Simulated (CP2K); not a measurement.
# C2H2FIn (SMILES C#[C][InH][F]): GFN2-xTB, part 2 of 2

CP2K 2026.2.

### Step 3. The distorted shape, same level

The input, molecule.xyz:

```xyz
6

C      2.297859     0.207590     0.671837
C      1.111289     0.389750     0.595197
In    -0.990221     0.654150     0.393787
F     -2.169730    -0.946510    -1.331830
H      3.338789     0.047530     0.748327
H     -2.058941     1.722500     1.159667
```

The input, calc.py:

```python
import numpy as np
from ase.io import read
from ase.calculators.cp2k import CP2K

atoms = read("molecule.xyz")
atoms.set_cell([21.5, 18.7, 18.5])
atoms.center()
inp = """
&FORCE_EVAL
  METHOD QUICKSTEP
  &DFT
    CHARGE 0
    MULTIPLICITY 1
    &QS
      METHOD XTB
      EPS_DEFAULT 1.0E-10
      &XTB
        GFN_TYPE TBLITE
        &TBLITE
          METHOD GFN2
        &END TBLITE
        CHECK_ATOMIC_CHARGES F
      &END XTB
    &END QS
    &POISSON
      PERIODIC NONE
      POISSON_SOLVER ANALYTIC
    &END POISSON
    &SCF
      SCF_GUESS ATOMIC
      EPS_SCF 1.0E-06
      MAX_SCF 150
      ADDED_MOS 8
      &DIAGONALIZATION
        ALGORITHM STANDARD
      &END DIAGONALIZATION
      &MIXING
        METHOD DIRECT_P_MIXING
        ALPHA 0.4
      &END MIXING
      &SMEAR ON
        METHOD FERMI_DIRAC
        ELECTRONIC_TEMPERATURE [K] 300
      &END SMEAR
    &END SCF
    &PRINT
      &MOMENTS
        PERIODIC F
        REFERENCE COM
        MAX_MOMENT 1
      &END MOMENTS
      &MO ON
        ENERGIES T
        OCCUPATION_NUMBERS T
        NDIGITS 6
        &EACH
          QS_SCF 0
        &END EACH
        ADD_LAST NUMERIC
      &END MO
      &HIRSHFELD OFF
      &END HIRSHFELD
    &END PRINT
  &END DFT
  &SUBSYS
  &END SUBSYS
&END FORCE_EVAL
"""
calc = CP2K(command="cp2k.psmp -s", label="job", inp=inp, basis_set=None, basis_set_file=None, potential_file=None, pseudo_potential=None, xc=None, cutoff=None, max_scf=None, charge=None, uks=False,
            force_eval_method=None, print_level="LOW", poisson_solver=None, stress_tensor=False)
atoms.calc = calc
print("E / eV:", round(atoms.get_potential_energy(), 6))
forces = atoms.get_forces()
print(np.array2string(forces, precision=5, suppress_small=True))
print("largest force / (eV/A): %.4f" % np.linalg.norm(forces, axis=1).max())
```

On the command line:

```sh
$ OMP_NUM_THREADS=1 python calc.py
```

The program printed:

```text
E / eV: -303.226983
[[ 0.02189 -0.0333  -0.00992]
 [ 0.16977  0.01975  0.04658]
 [-0.97068 -1.51028 -1.59629]
 [ 0.94294  1.29372  1.39156]
 [ 0.03485  0.00785  0.00537]
 [-0.19877  0.22226  0.1627 ]]
largest force / (eV/A): 2.4024
```

job.out:

```text
CP2K| version string:                                       CP2K version 2026.2
 CP2K| Input file name                                                   job.inp

 GLOBAL| Basis set file name                                           BASIS_SET
 GLOBAL| Potential file name                                           POTENTIAL
 GLOBAL| Coordinate file name                                      __STD_INPUT__
 GLOBAL| Method name                                                        CP2K
 GLOBAL| Project name                                                        job
 GLOBAL| Run type                                                   ENERGY_FORCE
 GLOBAL| FFT library                                                       FFTW3
 GLOBAL| Diagonalization library                                       ScaLAPACK
 GLOBAL| Global print level                                                  LOW
 GLOBAL| Total number of message passing processes                             1
 GLOBAL| Number of threads for this process                                    1
 GLOBAL| CPU model name                                                  UNKNOWN

 GENERATE|  Preliminary Number of Bonds generated:                             0
 GENERATE|  Achieved consistency in connectivity generation.

 *** WARNING in qs_kind_types.F:2330 :: Information provided in the input ***
 *** file regarding BASIS for KIND <C> will be ignored!                   ***

 *** WARNING in qs_kind_types.F:2330 :: Information provided in the input ***
 *** file regarding BASIS for KIND <In> will be ignored!                  ***

 *** WARNING in qs_kind_types.F:2330 :: Information provided in the input ***
 *** file regarding BASIS for KIND <F> will be ignored!                   ***

 *** WARNING in qs_kind_types.F:2330 :: Information provided in the input ***
 *** file regarding BASIS for KIND <H> will be ignored!                   ***

                  #####   #####        #     #   #     #       #
                 #     # #     #      #    ##### #     #   # #####  ####
                 #     # #           #       #   ###   #       #   #    #
                 #     #  #####     #        #   #  #  #   #   #   ######
                 #   # #       #   #         #   #   # #   #   #   #
                 #    #  #     #  #          #   #  #  # # #   #    #   #
                  #### #  #####  #           #   ###   ##  #   #     ###

                                   GFN2-xTB
                                 Version 0.0

 TOTAL NUMBERS AND MAXIMUM NUMBERS

  Total number of            - Atomic kinds:                                   4
                             - Atoms:                                          6
                             - Shell sets:                                    11
                             - Shells:                                        11
                             - Primitive Cartesian functions:                 41
                             - Cartesian basis functions:                     24
                             - Spherical basis functions:                     23

  Maximum angular momentum of the orbital basis functions:                     2

 SCF PARAMETERS         Density guess:                                    ATOMIC
                        --------------------------------------------------------
                        max_scf:                                             150
                        max_scf_history:                                       0
                        max_diis:                                              4
                        --------------------------------------------------------
                        eps_scf:                                        1.00E-06
                        eps_scf_history:                                0.00E+00
                        eps_diis:                                       1.00E-01
                        eps_eigval:                                     1.00E-05
                        --------------------------------------------------------
                        level_shift [a.u.]:                             0.000000
                        added MOs                                        13    0
                        --------------------------------------------------------
                        Mixing method:                           DIRECT_P_MIXING
                        --------------------------------------------------------
                        Smear method:                                FERMI_DIRAC
                        Electronic temperature [K]:                        300.0
                        Electronic temperature [a.u.]:                  9.50E-04
                        Accuracy threshold:                             1.00E-10
                        --------------------------------------------------------
                        No outer SCF

 Extrapolation method: initial_guess

 Number of electrons:                                                         20
 Number of occupied orbitals:                                                 10
 Number of molecular orbitals:                                                23

 Number of orbital functions:                                                 23
 Number of independent orbital functions:                                     23

 SCF WAVEFUNCTION OPTIMIZATION

  Step     Update method      Time    Convergence         Total energy    Change
  ------------------------------------------------------------------------------
     1 TBLite/Diag 0.40E+00    0.0     1.40467540        -8.2398799098 -8.24E+00
     2 TBLite/Diag 0.40E+00    0.0     1.43777187       -10.9510886743 -2.71E+00
     3 TBLite/Diag 0.40E+00    0.0     0.26048711       -11.0399978210 -8.89E-02
     4 TBLite/Diag 0.40E+00    0.0     0.23163781       -11.0462367493 -6.24E-03
     5 TBLite/Diag 0.40E+00    0.0     0.13539234       -11.1079867360 -6.17E-02
     6 TBLite/Diag 0.40E+00    0.0     0.00826480       -11.1104290880 -2.44E-03
     7 TBLite/Diag 0.40E+00    0.0     0.79643094       -10.2848247964  8.26E-01
     8 TBLite/Diag 0.40E+00    0.0     0.47649675       -11.0600272671 -7.75E-01
     9 TBLite/Diag 0.40E+00    0.0     0.39705398       -10.4814555602  5.79E-01
    10 TBLite/Diag 0.40E+00    0.0     0.04732090       -10.5758327687 -9.44E-02
    11 TBLite/Diag 0.40E+00    0.0     0.49105870       -11.1362758102 -5.60E-01
    12 TBLite/Diag 0.40E+00    0.0     0.12139986       -11.1386325253 -2.36E-03
    13 TBLite/Diag 0.40E+00    0.0     0.01234527       -11.1366308990  2.00E-03
    14 TBLite/Diag 0.40E+00    0.0     0.03709160       -11.1419401234 -5.31E-03
    15 TBLite/Diag 0.40E+00    0.0     0.01702703       -11.1431094222 -1.17E-03
    16 TBLite/Diag 0.40E+00    0.0     0.00189977       -11.1431814310 -7.20E-05
    17 TBLite/Diag 0.40E+00    0.0     0.00124526       -11.1432213352 -3.99E-05
    18 TBLite/Diag 0.40E+00    0.0     0.00287726       -11.1433012648 -7.99E-05
    19 TBLite/Diag 0.40E+00    0.0     0.00138631       -11.1433304618 -2.92E-05
    20 TBLite/Diag 0.40E+00    0.0     0.00212221       -11.1433634365 -3.30E-05
    21 TBLite/Diag 0.40E+00    0.0     0.00174193       -11.1433798925 -1.65E-05
    22 TBLite/Diag 0.40E+00    0.0     0.00113014       -11.1433854695 -5.58E-06
    23 TBLite/Diag 0.40E+00    0.0     0.00064337       -11.1433868554 -1.39E-06
    24 TBLite/Diag 0.40E+00    0.0     0.00033818       -11.1433870642 -2.09E-07
    25 TBLite/Diag 0.40E+00    0.0     0.00003677       -11.1433870653 -1.13E-09
    26 TBLite/Diag 0.40E+00    0.0     0.00000823       -11.1433870654 -1.15E-10
    27 TBLite/Diag 0.40E+00    0.0     0.00000124       -11.1433870654  3.74E-12
    28 TBLite/Diag 0.40E+00    0.0     0.00000153       -11.1433870654 -4.03E-12
    29 TBLite/Diag 0.40E+00    0.0     0.00000007       -11.1433870654 -7.11E-15

  *** SCF run converged in    29 steps ***

  Core Hamiltonian energy:                                    -11.34286382779452
  Repulsive potential energy:                                   0.14246893774171
  Electrostatic energy:                                         0.05955942134181
  Self-consistent dispersion energy:                           -0.00255139699817
  Non-self consistent dispersion energy:                       -0.00000019970402
  Correction for halogen bonding:                               0.00000000000000
  Electronic entropic energy:                                  -0.00000000000000
  Fermi energy:                                                -0.36643800590725

  Total energy:                                               -11.14338706541318
  Total energy (extrapolated to T->0):                        -11.14338706541318

 TB_DIPOLE| Dipole type                                             non-periodic
 TB_DIPOLE| Ref. Point [Bohr]      17.87789351      17.71696035      18.08065463
 TB_DIPOLE| Moment [a.u.]           1.28882787       1.24745919       1.42352692
 TB_DIPOLE| Moment [Debye]          3.27587337       3.17072468       3.61824418
 TB_DIPOLE| Derivative [a.u.]       0.00000000       0.00000000       0.00000000

 MO| EIGENVALUES AND OCCUPATION NUMBERS
 MO|
 MO|  Index      Eigenvalue [a.u.]        Eigenvalue [eV]             Occupation
 MO|      1              -0.696714             -18.958550               2.000000
 MO|      2              -0.643992             -17.523916               2.000000
 MO|      3              -0.588420             -16.011715               2.000000
 MO|      4              -0.545465             -14.842852               2.000000
 MO|      5              -0.463033             -12.599761               2.000000
 MO|      6              -0.462734             -12.591621               2.000000
 MO|      7              -0.456564             -12.423734               2.000000
 MO|      8              -0.408657             -11.120121               2.000000
 MO|      9              -0.400296             -10.892605               2.000000
 MO|     10              -0.400145             -10.888504               2.000000
 MO|     11              -0.334104              -9.091444               0.000000
 MO|     12              -0.236481              -6.434973               0.000000
 MO|     13              -0.220401              -5.997416               0.000000
 MO|     14              -0.163312              -4.443956               0.000000
 MO|     15              -0.115996              -3.156406               0.000000
 MO|     16              -0.060881              -1.656664               0.000000
 MO|     17              -0.037303              -1.015064               0.000000
 MO|     18              -0.015875              -0.431992               0.000000
 MO|     19               0.078871               2.146193               0.000000
 MO|     20               0.147141               4.003899               0.000000
 MO|     21               0.415964              11.318950               0.000000
 MO|     22               0.615127              16.738463               0.000000
 MO|     23               1.215467              33.074552               0.000000
 MO| Sum:                                                              20.000000
 MO| E(Fermi):           -0.366438 a.u.         -9.971285 eV

 ENERGY| Total FORCE_EVAL ( QS ) energy [hartree]            -11.143387065413185

 -------------------------------------------------------------------------------
 -                                                                             -
 -                                T I M I N G                                  -
 -                                                                             -
 -------------------------------------------------------------------------------
 SUBROUTINE                       CALLS  ASD         SELF TIME        TOTAL TIME
                                MAXIMUM       AVERAGE  MAXIMUM  AVERAGE  MAXIMUM
 CP2K                                 1  1.0    0.055    0.055    0.130    0.130
 qs_forces                            1  2.0    0.000    0.000    0.061    0.061
 qs_energies                          1  3.0    0.000    0.000    0.058    0.058
 scf_env_do_scf                       1  4.0    0.000    0.000    0.053    0.053
 scf_env_do_scf_inner_loop           29  5.0    0.005    0.005    0.053    0.053
 qs_scf_new_mos                      29  6.0    0.000    0.000    0.037    0.037
 cp_dbcsr_plus_fm_fm_t               31  7.9    0.000    0.000    0.022    0.022
 calculate_dm_sparse                 30  7.0    0.000    0.000    0.021    0.021
 dbcsr_multiply_generic              31  8.9    0.001    0.001    0.016    0.016
 make_m2s                            62  9.9    0.001    0.001    0.009    0.009
 rebuild_ks_matrix                   30  6.9    0.000    0.000    0.008    0.008
 build_tblite_ks_matrix              30  7.9    0.007    0.007    0.008    0.008
 copy_dbcsr_to_fm                    59  7.4    0.000    0.000    0.008    0.008
 read_input                           1  2.0    0.005    0.005    0.008    0.008
 qs_ks_update_qs_env                 29  6.0    0.000    0.000    0.008    0.008
 -------------------------------------------------------------------------------

 -------------------------------------------------------------------------------
```

Wall time 1.2 s (1 thread of Arm Neoverse N1, shared host); peak memory 0.14 GiB.

### Step 4. Outcome

This closing draws on all 2 parts.

Level: GFN2-xTB.

| quantity | value |
| --- | --- |
| first shape: total energy | -11.17861 Eh |
| first shape: dipole moment (from atomic charges alone) | 3.55 D |
| first shape: HOMO energy | -11.98 eV |
| first shape: LUMO energy | -7.91 eV |
| first shape: HOMO–LUMO gap | 4.07 eV |
| distorted shape: total energy | -11.14339 Eh |
| distorted shape: dipole moment (from atomic charges alone) | 5.82 D |
| distorted shape: HOMO energy | -10.89 eV |
| distorted shape: LUMO energy | -9.09 eV |
| distorted shape: HOMO–LUMO gap | 1.80 eV |
| energy change with the In3–F4 bond stretched from 1.950 to 2.633 Å | 0.958 eV |

With the In3–F4 bond stretched from 1.950 to 2.633 Å the energy rises by 0.96 eV (22.1 kcal/mol). The dipole (first shape) comes from point charges on the atoms alone, without atomic dipoles, so it is partial. The dipole (distorted shape) comes from point charges on the atoms alone, without atomic dipoles, so it is partial.
